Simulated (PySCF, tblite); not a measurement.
**C₃H₅BFSe radical: geometry, infrared bands and EPR parameters**

Wanted: the infrared bands and EPR parameters of C₃H₅BFSe radical (`B[C]1C[C@@H](F)[Se]1`), by calculation.

The runs use tblite 0.8.0 and PySCF 2.14.0, with density-fitted response routines of our own; the level of theory stands in each step. All values are computed, except where a source is named. Atoms are numbered from 0 throughout.

### Step 1. The starting structure

11 atoms, charge 0, multiplicity 2; geometry from: force field or distance geometry start.

Bonds of the start (Å): B0–C1 1.60, C1–C2 1.48, C2–C3 1.50, C3–F4 1.38, C3–Se5 1.94, Se5–C1 1.94, B0–H6 1.17, B0–H7 1.19, C2–H8 1.11, C2–H9 1.10, C3–H10 1.10.

### Step 2. Relaxing the molecule with GFN2-xTB

Job settings and geometry (Å):

```
{"job": {"kind": "relax", "xc": "GFN2-xTB", "basis": "xTB"}, "charge": 0, "multiplicity": 2}
B      1.632500    -0.519900    -0.172700
C      0.653800     0.387700     0.714200
C     -0.424500     0.982600    -0.114400
C     -1.237700    -0.275600    -0.032500
F     -0.907800    -1.274000    -0.925900
Se    -0.631200    -0.592600     1.783700
H      1.662800    -1.682200    -0.031400
H      2.656800     0.006000    -0.479000
H     -0.949700     1.796800     0.421600
H     -0.135000     1.227700    -1.146300
H     -2.314600    -0.053700    -0.043300
```

Started as:

```console
> OMP_NUM_THREADS=1 python probes_run.py task.json out
```

The driver reads the jobs from task.json and runs them one after another.

Log:

```text
step      E/eV     max force
  0    -489.31540    2.514
  1    -489.54589    1.821
  2    -489.76460    1.502
  3    -489.86021    0.942
  4    -489.93152    0.489
  5    -489.94988    0.451
  6    -489.98621    0.506
  7    -490.00572    0.568
  8    -490.04048    0.636
  9    -490.07290    0.604
 10    -490.11657    0.672
 11    -490.16642    0.734
 12    -490.23755    0.778
 13    -490.31417    0.753
 14    -490.38521    0.844
 15    -490.43512    0.687
 16    -490.48275    0.745
 17    -490.51267    0.683
 18    -490.55159    0.475
 19    -490.57991    0.389
 20    -490.58951    0.330
 21    -490.60584    0.321
 22    -490.62575    0.567
 23    -490.64780    0.437
 24    -490.66170    0.249
 25    -490.67287    0.365
 26    -490.68598    0.301
 27    -490.70112    0.371
 28    -490.71127    0.266
 29    -490.71820    0.255
 30    -490.72572    0.293
 31    -490.73684    0.333
 32    -490.74713    0.379
 33    -490.75430    0.236
 34    -490.75873    0.241
 35    -490.76415    0.221
 36    -490.77247    0.303
 37    -490.78014    0.305
 38    -490.78566    0.188
 39    -490.78878    0.147
 40    -490.79082    0.143
 41    -490.79216    0.141
 42    -490.79364    0.120
 43    -490.79693    0.136
 44    -490.80027    0.167
 45    -490.80493    0.182
 46    -490.80981    0.246
 47    -490.81538    0.254
 48    -490.82067    0.167
 49    -490.82383    0.106
 50    -490.82489    0.104
 51    -490.82614    0.134
 52    -490.82712    0.086
 53    -490.82930    0.088
 54    -490.83101    0.116
 55    -490.83379    0.149
 56    -490.83605    0.112
 57    -490.83805    0.110
 58    -490.83948    0.107
 59    -490.84079    0.100
 60    -490.84227    0.119
 61    -490.84378    0.119
 62    -490.84502    0.102
 63    -490.84553    0.074
 64    -490.84581    0.049
 65    -490.84596    0.048
 66    -490.84607    0.035
 67    -490.84613    0.027
 68    -490.84620    0.022
 69    -490.84629    0.032
 70    -490.84640    0.037
 71    -490.84650    0.034
 72    -490.84659    0.024
 73    -490.84668    0.021
 74    -490.84676    0.022
 75    -490.84681    0.014
 76    -490.84683    0.010
 77    -490.84684    0.009
```

Along the way: (not every step is listed)

```csv
step,energy from step 0 (eV),largest force (eV/Å)
0,0.0000,2.5137
1,-0.2305,1.8208
2,-0.4492,1.5022
3,-0.5448,0.9416
4,-0.6161,0.4890
5,-0.6345,0.4508
6,-0.6708,0.5063
7,-0.6903,0.5681
8,-0.7251,0.6364
14,-1.0698,0.8440
20,-1.2741,0.3302
26,-1.3706,0.3013
32,-1.4317,0.3787
38,-1.4703,0.1881
44,-1.4849,0.1673
50,-1.5095,0.1044
56,-1.5206,0.1120
62,-1.5296,0.1015
68,-1.5308,0.0216
72,-1.5312,0.0244
73,-1.5313,0.0214
74,-1.5314,0.0217
75,-1.5314,0.0141
76,-1.5314,0.0105
77,-1.5314,0.0090
```

Distances of close pairs at the start and the end, largest changes first:

```csv
bond,before (Å),after (Å),change (Å)
B0–C1,1.603,1.495,-0.107
C3–Se5,1.941,1.998,+0.057
C1–Se5,1.938,1.898,-0.040
C2–C3,1.500,1.525,+0.025
C3–F4,1.380,1.356,-0.024
B0–H7,1.191,1.171,-0.021
C1–C2,1.484,1.504,+0.019
C2–H8,1.107,1.092,-0.015
```

The end geometry stands in the next job.

### Step 3. Vibrational analysis with GFN2-xTB

Job settings and geometry (Å):

```
{"job": {"kind": "ir", "xc": "GFN2-xTB", "basis": "xTB"}, "charge": 0, "multiplicity": 2}
B      2.099429    -0.256870     0.348957
C      0.611154    -0.319337     0.217307
C     -0.384825     0.570448    -0.473721
C     -1.655080    -0.080618     0.063388
F     -2.555513    -0.456459    -0.878549
Se    -0.632121    -1.593885     0.873661
H      2.672492    -1.094145     0.930461
H      2.664879     0.645654    -0.136858
H     -0.286064     1.632256    -0.236799
H     -0.334889     0.468397    -1.561886
H     -2.194039     0.487231     0.828075
```

Log:

```text
mode    cm-1     km/mol
  1      67.6      4.76
  2     199.9      3.02
  3     247.2      4.45
  4     273.9      1.29
  5     290.7      0.76
  6     391.9      3.62
  7     451.2      4.39
  8     544.9      4.31
  9     598.2      1.51
 10     784.4    109.02
 11     805.9      9.51
 12     870.9      7.63
 13     972.6     41.68
 14    1000.1     16.02
 15    1050.1    128.36
 16    1082.1      7.81
 17    1132.1     34.77
 18    1153.5     16.51
 19    1223.0     36.49
 20    1275.8     54.66
 21    1346.1     39.23
 22    1441.0     11.38
 23    2621.9    157.06
 24    2660.4    122.77
 25    2917.9     13.53
 26    2942.0     14.51
 27    2965.9     13.35
```

Which atoms move in the most intense modes:

```csv
cm⁻¹,km/mol,atoms
784,109.0,"H6 36 %, H7 35 %, B0 26 %"
973,41.7,"H8 24 %, C3 24 %, C2 19 %, H9 11 %"
1050,128.4,"H10 38 %, C3 27 %, F4 10 %"
1223,36.5,"H8 31 %, C2 19 %, H10 18 %, H9 16 %"
1276,54.7,"H10 58 %, C3 21 %"
1346,39.2,"C1 55 %, B0 24 %, C2 13 %"
2622,157.1,"H7 63 %, H6 33 %"
2660,122.8,"H6 59 %, H7 29 %, B0 11 %"
```

### Step 4. g tensor and hyperfine couplings: B3LYP/def2-TZVP-core+pcH-1

Settings changed since step 3:

```diff
@@ -1,2 +1,2 @@
-{"job": {"kind": "ir", "xc": "GFN2-xTB", "basis": "xTB"}, "charge": 0, "multiplicity": 2}
+{"job": {"kind": "epr", "basis": "pcH-1"}, "charge": 0, "multiplicity": 2}
 B      2.099429    -0.256870     0.348957
```

Level: UKS B3LYP, def2-TZVP-core on Se, pcH-1 on B C F H, non-relativistic, mean-field spin-orbit, GIAO.

Log:

```text
UKS, coarse grid
  cycle   1  E = -2643.45149424  |g| = 1.52e+00
  cycle   2  E = -2643.30844716  |g| = 9.64e-01
  cycle   3  E = -2643.38833949  |g| = 6.58e-01
  cycle   4  E = -2643.54958970  |g| = 1.83e-01
  cycle   5  E = -2643.56739733  |g| = 6.10e-02
  cycle   6  E = -2643.56886075  |g| = 1.70e-02
  cycle   7  E = -2643.56895499  |g| = 4.73e-03
  cycle   8  E = -2643.56896543  |g| = 2.60e-03
  cycle   9  E = -2643.56897522  |g| = 1.11e-03
  cycle  10  E = -2643.56897374  |g| = 4.06e-04
UKS, final grid
  cycle   1  E = -2643.56893844  |g| = 4.79e-04
  cycle   2  E = -2643.56893819  |g| = 8.75e-04
  cycle   3  E = -2643.56893856  |g| = 9.14e-05
  cycle   4  E = -2643.56893857  |g| = 6.21e-05
  cycle   5  E = -2643.56893857  |g| = 2.08e-05
E = -2643.56893857 Eh   <S^2> = 0.7531 (exact 0.7500)
g shifts (ppm)      1          2          3
  rmc          -153       -153       -153
  gc              1         21         34
  oz_so       -3351       4851      38310
  total       -3499       4731      38197
hyperfine (MHz)  atom isotope    a_iso     a_fc   dipolar eigenvalues
    0   11B      -0.91      -0.43    -15.43    -10.03     25.46
    1   13C      40.19      37.25    -45.96    -44.67     90.63
    2   13C     -15.10     -15.16     -1.68      0.51      1.17
    3   13C      -3.61      -3.70     -1.71     -0.80      2.51
    4   19F      31.40      30.64     -4.21     -1.47      5.68
    5  77Se      -7.35       5.40   -135.42   -109.20    244.62
    6    1H     -14.63     -14.60     -7.99     -2.06     10.06
    7    1H     -15.54     -15.44     -8.47     -1.89     10.36
    8    1H      37.63      37.60     -3.71     -2.39      6.10
    9    1H      62.46      62.43     -3.48     -2.63      6.11
   10    1H      11.27      11.30     -1.63     -1.50      3.13
```

Wall time 2 min (1 thread of Arm Neoverse V2, shared host); peak memory 1 GiB.

Principal g values 1.99882, 2.00705, 2.04052; g(iso) = 2.01546, against 2.00232 for a free electron.

Hyperfine couplings; where a row names several nuclei, a(iso) is their mean (it holds for fast rotation or exchange) and the dipolar term the largest among them:

```csv
nuclei,isotope,a(iso) (MHz),"a(iso) (G, at g = 2.0023)",largest dipolar term (MHz)
H9,1H,62.5,22.3,6.1
C1,13C,40.2,14.3,90.6
H8,1H,37.6,13.4,6.1
F4,19F,31.4,11.2,5.7
C2,13C,-15.1,-5.4,-1.7
"H6, H7",1H,-15.1,-5.4,10.4
H10,1H,11.3,4.0,3.1
Se5,77Se,-7.4,-2.6,244.6
C3,13C,-3.6,-1.3,2.5
B0,11B,-0.9,-0.3,25.5
```

Mulliken spin populations:

```csv
atom,value (e)
B0,0.26
C1,0.56
C2,-0.05
C3,0.00
F4,0.00
Se5,0.22
H6,-0.02
H7,-0.02
H8,0.01
H9,0.03
H10,0.00
```

In first order the couplings over 0.8 MHz of 1H, 19F, 11B give 192 distinct lines over 62.7 G, if the averaged nuclei exchange fast; the same motion can average rows kept apart here too.

The fields below are evaluated on a grid from the run's orbitals.

ELF in a plane through or near 7 of the atoms.

Ten even steps from '0' (0.00) to '9' (1.00):
```
0000000000000000000000000000
0000000000000000000000000000
0000000000000000000000000000
0000000000000000000000000000
0000013430000010000000000000
0000279993000133200000000000
0000699998000366410000000000
0001799998101466520000000000
0000389997334715373112100000
0000147711865975884334310000
0000257492928454722444410000
0003899954831632642423310000
0017999993247612585101000000
0004999981035266164000000000
0001799940035255253000000000
0000045300046634663000000000
0000000000036888862000000000
0000000000012566520000000000
0000000000000122100000000000
0000000000000000000000000000
```
The map spans 10.9 Å across and 9.0 Å up, centred on the molecule. Atoms in the plane (x, y in Å): B0 (-2.1, -0.1), C1 (-0.7, -0.3), C2 (0.5, 0.7), C3 (1.6, -0.3), Se5 (0.4, -1.9), H6 (-2.8, -1.1), H7 (-2.6, 1.0).

On the surface of density 0.002 e/bohr³ the electrostatic potential runs from -0.61 V near F4 to 1.34 V near H10.

The spin density lies nearest to C1 42 %; Se5 25 %; B0 19 %.

### Step 5. Summary of results

```
                                                                  quantity                  value
                                 strongest single infrared mode (GFN2-xTB)  2622 cm⁻¹, 157 km/mol
                                              zero-point energy (GFN2-xTB)          44.8 kcal/mol
                                                            g(iso) (B3LYP)                2.01546
                                                                      ⟨S²⟩     0.753 (exact 0.75)
                                        largest a(iso) (averaged by class)     1H on H9, 62.5 MHz
potential on the surface of density 0.002 e/bohr³, 1st and 99th percentile     -0.61 V and 1.34 V
```

In words: Over 77 steps the energy fell by 1.531 eV; of the close pairs, B0–C1 changed most, 1.603 to 1.495 Å. All 27 modes are real, so the xTB geometry is a minimum. The strongest single mode, at 2622 cm⁻¹, moves mainly H7 and H6. GFN2-xTB is a fitted tight-binding method: band positions and strengths are rough. Its intensities can rank the bands wrongly. The largest share of the spin, 0.56 e, sits on C1. The isotropic g lies 13.1 ppt above the free-electron value. The hyperfine terms hold no scalar relativity, which the heavier nuclei need. The conformer search found further structures of the same energy, which may be mirror or relabelled copies of this one.
